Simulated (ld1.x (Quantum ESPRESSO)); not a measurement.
# A TM potential for Pt, from input to tests

Task: generate the file, and judge it by its errors in other configurations, its logarithmic derivatives, its ghosts and its cutoff.

Method: ld1.x (Quantum ESPRESSO) 7.5, PBE, scalar-relativistic.

## 1. Settings

The settings as typed:

| Property | Result |
| --- | --- |
| element | platinum (Pt, Z = 78) |
| type | norm-conserving Troullier–Martins (Kleinman–Bylander form) |
| frozen core | [Kr] 4d10 4f14 |
| valence charge | 18 |
| reference configuration | 5s2 5p6 5d10 6s0 6p0 |
| partial waves | 5p (bound): rc 1.65 bohr; 5d (bound): rc 1.50 bohr; 5s (bound): rc 1.35 bohr |
| local potential | the s channel |
| core correction | Bessel-smoothed model core inside 1.10 bohr |

## 2. The generation run

The input, Pt.in:

```
 &input
   title='Pt', zed=78., rel=1, dft='PBE', iswitch=3,
   config='[Xe] 4f14 5d10 6s0 6p0',
   nld=3, rlderiv=1.80, eminld=-9.0, emaxld=5.0, deld=0.04
 /
 &inputp
   pseudotype=2, tm=.true., lloc=0,
   nlcc=.true., new_core_ps=.true., rcore=1.10,
   file_pseudopw='Pt.UPF', file_wfcaegen='ae.wfc', file_wfcncgen='nc.wfc', file_beta='beta', file_chi='chi'
 /
3
5P  2  1   6.00   0.00  1.65  1.65  0.0
5D  3  2  10.00   0.00  1.50  1.50  0.0
5S  1  0   2.00   0.00  1.35  1.35  0.0
 &test
   configts(1)='5s2 5p6 5d10 6s0 6p0'
 /
```

The run is started by

```sh
ld1.x < Pt.in > Pt.out
```

What the program wrote to Pt.out (without the banner and most projector matrices):

```text
     Program LD1 v.7.5
     --------------------------- All-electron run ----------------------------

     Pt
     scalar relativistic calculation

     atomic number is 78.00
     dft =PBE   lsd =0 sic =0 latt =0  beta=0.20 tr2=1.0E-14
     Exchange-correlation= PBE
                           (   1   4   3   4   0   0   0)
     mesh =1277 r(mesh) =  98.81913 a.u. xmin = -7.00 dx = 0.01250
     1 Ry =  13.60569312 eV, c = 137.03599908

     n l     nl                  e(Ry)          e(Ha)          e(eV)
     1 0     1S 1( 2.00)     -5765.0020     -2882.5010    -78436.8481
     2 0     2S 1( 2.00)     -1012.5869      -506.2935    -13776.9470
     2 1     2P 1( 6.00)      -877.3940      -438.6970    -11937.5538
     3 0     3S 1( 2.00)      -237.7099      -118.8550     -3234.2083
     3 1     3P 1( 6.00)      -198.3477       -99.1738     -2698.6579
     4 0     4S 1( 2.00)       -50.9379       -25.4690      -693.0455
     4 1     4P 1( 6.00)       -38.0322       -19.0161      -517.4539
     3 2     3D 1(10.00)      -155.7049       -77.8524     -2118.4729
     5 0     5S 1( 2.00)        -7.3058        -3.6529       -99.3999
     5 1     5P 1( 6.00)        -3.9493        -1.9747       -53.7332
     4 2     4D 1(10.00)       -22.3692       -11.1846      -304.3481
     4 3     4F 1(14.00)        -4.9681        -2.4840       -67.5942
     5 2     5D 1(10.00)        -0.3279        -0.1639        -4.4612
     6 0     6S 1( 0.00)        -0.3594        -0.1797        -4.8897
     6 1     6P 1( 0.00)        -0.0408        -0.0204        -0.5553

     final scf error:  5.4E-15 reached in  35 iterations

     Etot =  -36827.042042 Ry,  -18413.521021 Ha, -501057.432655 eV

     Ekin =   41083.230702 Ry,   20541.615351 Ha,  558965.829430 eV
     Encl =  -91540.441057 Ry,  -45770.220529 Ha,-1245471.149372 eV
     Eh   =   14338.805890 Ry,    7169.402945 Ha,  195089.392686 eV
     Exc  =    -708.637576 Ry,    -354.318788 Ha,   -9641.505398 eV

     normalization and overlap integrals

     s(1S/1S) =  1.000000  <r> =   0.0171  <r2> =    0.0004  r(max) =   0.0106
     s(2S/2S) =  1.000000  <r> =   0.0723  <r2> =    0.0062  r(max) =   0.0612
     s(2P/2P) =  1.000000  <r> =   0.0652  <r2> =    0.0052  r(max) =   0.0507
     s(3S/3S) =  1.000000  <r> =   0.1871  <r2> =    0.0400  r(max) =   0.1726
     s(3P/3P) =  1.000000  <r> =   0.1882  <r2> =    0.0411  r(max) =   0.1726
     s(4S/4S) =  1.000000  <r> =   0.4150  <r2> =    0.1944  r(max) =   0.3890
     s(4P/4P) =  1.000000  <r> =   0.4419  <r2> =    0.2219  r(max) =   0.4089
     s(3D/3D) =  1.000000  <r> =   0.1704  <r2> =    0.0340  r(max) =   0.1396
     s(5S/5S) =  1.000000  <r> =   0.9537  <r2> =    1.0213  r(max) =   0.8657
     s(5P/5P) =  1.000000  <r> =   1.1084  <r2> =    1.3927  r(max) =   0.9810
     s(4D/4D) =  1.000000  <r> =   0.4682  <r2> =    0.2534  r(max) =   0.4193
     s(4F/4F) =  1.000000  <r> =   0.5163  <r2> =    0.3250  r(max) =   0.3842
     s(5D/5D) =  1.000000  <r> =   1.7721  <r2> =    3.8972  r(max) =   1.2754
     s(6S/6S) =  1.000000  <r> =   3.0454  <r2> =   10.7676  r(max) =   2.4432
     s(6P/6P) =  1.000000  <r> =   5.6035  <r2> =   38.6714  r(max) =   4.0281

     ------------------------ End of All-electron run ------------------------

     --------------------- Generating NC pseudopotential ---------------------

      Generating local pot.: lloc=0, matching radius rcloc =   1.3500

      Computing core charge for nlcc:

       r > 1.11 : true rho core
      Core charge pseudized with two Bessel functions
      Integrated core pseudo-charge :   8.61

      Wfc   5P  rcut= 1.638  Using Troullier-Martins method

      Wfc   5D  rcut= 1.482  Using Troullier-Martins method

     ------------------- End of pseudopotential generation -------------------

     [... the all-electron block is printed once more ...]


     Computing logarithmic derivative in   1.79869
     Computing logarithmic derivative in   1.79869
     Computing the partial wave expansion
       no projector for channel:   0
     R is outside the sphere for l=    1 j= 0.00
     R is outside the sphere for l=    2 j= 0.00

     ---------------------- Testing the pseudopotential ----------------------

     Pt
     scalar relativistic calculation

     atomic number is 78.00   valence charge is 18.00
     dft =PBE   lsd =0 sic =0 latt =0  beta=0.20 tr2=1.0E-14
     mesh =1277 r(mesh) =  98.81913 xmin = -7.00 dx = 0.01250

     n l     nl             e AE (Ry)        e PS (Ry)    De AE-PS (Ry)
     1 0     5S   1( 2.00)       -7.30575       -7.30576        0.00001
     2 1     5P   1( 6.00)       -3.94931       -3.94932        0.00000
     3 2     5D   1(10.00)       -0.32789       -0.32789       -0.00000
     2 0     6S   1( 0.00)       -0.35939       -0.42056        0.06118  !
     3 1     6P   1( 0.00)       -0.04081       -0.04301        0.00220

     eps = 6.3E-15  iter = 22

     Etot =  -36827.042042 Ry,  -18413.521021 Ha, -501057.432655 eV
     Etotps =  -261.136075 Ry,    -130.568038 Ha,   -3552.937306 eV

     Ekin =      75.864111 Ry,      37.932055 Ha,    1032.183808 eV
     Encl =    -501.309260 Ry,    -250.654630 Ha,   -6820.659947 eV
     Ehrt =     205.872035 Ry,     102.936018 Ha,    2801.031732 eV
     Ecxc =     -47.464716 Ry,     -23.732358 Ha,    -645.790367 eV
     (Ecc =     -19.176619 Ry,      -9.588309 Ha,    -260.911193 eV)
     Epseu=       5.901755 Ry,       2.950878 Ha,      80.297468 eV

     ---------------------- End of pseudopotential test ----------------------
```

Run time: 2.9 s. Hardware: 1 thread of Intel Xeon 6975P-C, shared host. (Generation and the later configuration tests together.)

Partial waves on a coarse radial grid (AE all-electron, PS pseudo):

| r (bohr) | 5d AE | 5d PS |
| --- | --- | --- |
| 0.082 | 0.2284 | 0.0011 |
| 0.165 | 0.1264 | 0.0091 |
| 0.248 | -0.2010 | 0.0299 |
| 0.330 | -0.3712 | 0.0671 |
| 0.413 | -0.3422 | 0.1235 |
| 0.495 | -0.1906 | 0.1970 |
| 0.578 | 0.0108 | 0.2858 |
| 0.660 | 0.2102 | 0.3823 |
| 0.742 | 0.3861 | 0.4807 |
| 0.825 | 0.5311 | 0.5751 |
| 0.908 | 0.6416 | 0.6577 |
| 0.990 | 0.7196 | 0.7234 |
| 1.072 | 0.7712 | 0.7709 |
| 1.155 | 0.8014 | 0.8006 |
| 1.238 | 0.8141 | 0.8138 |
| 1.320 | 0.8137 | 0.8136 |
| 1.402 | 0.8035 | 0.8035 |
| 1.485 | 0.7861 | 0.7861 |
| 1.568 | 0.7635 | 0.7635 |
| 1.650 | 0.7380 | 0.7380 |
| 1.733 | 0.7100 | 0.7100 |
| 1.815 | 0.6812 | 0.6812 |
| 1.898 | 0.6515 | 0.6515 |
| 1.980 | 0.6222 | 0.6222 |
| 2.062 | 0.5934 | 0.5934 |
| 2.145 | 0.5648 | 0.5648 |

(Part 1 of 2 ends here.)
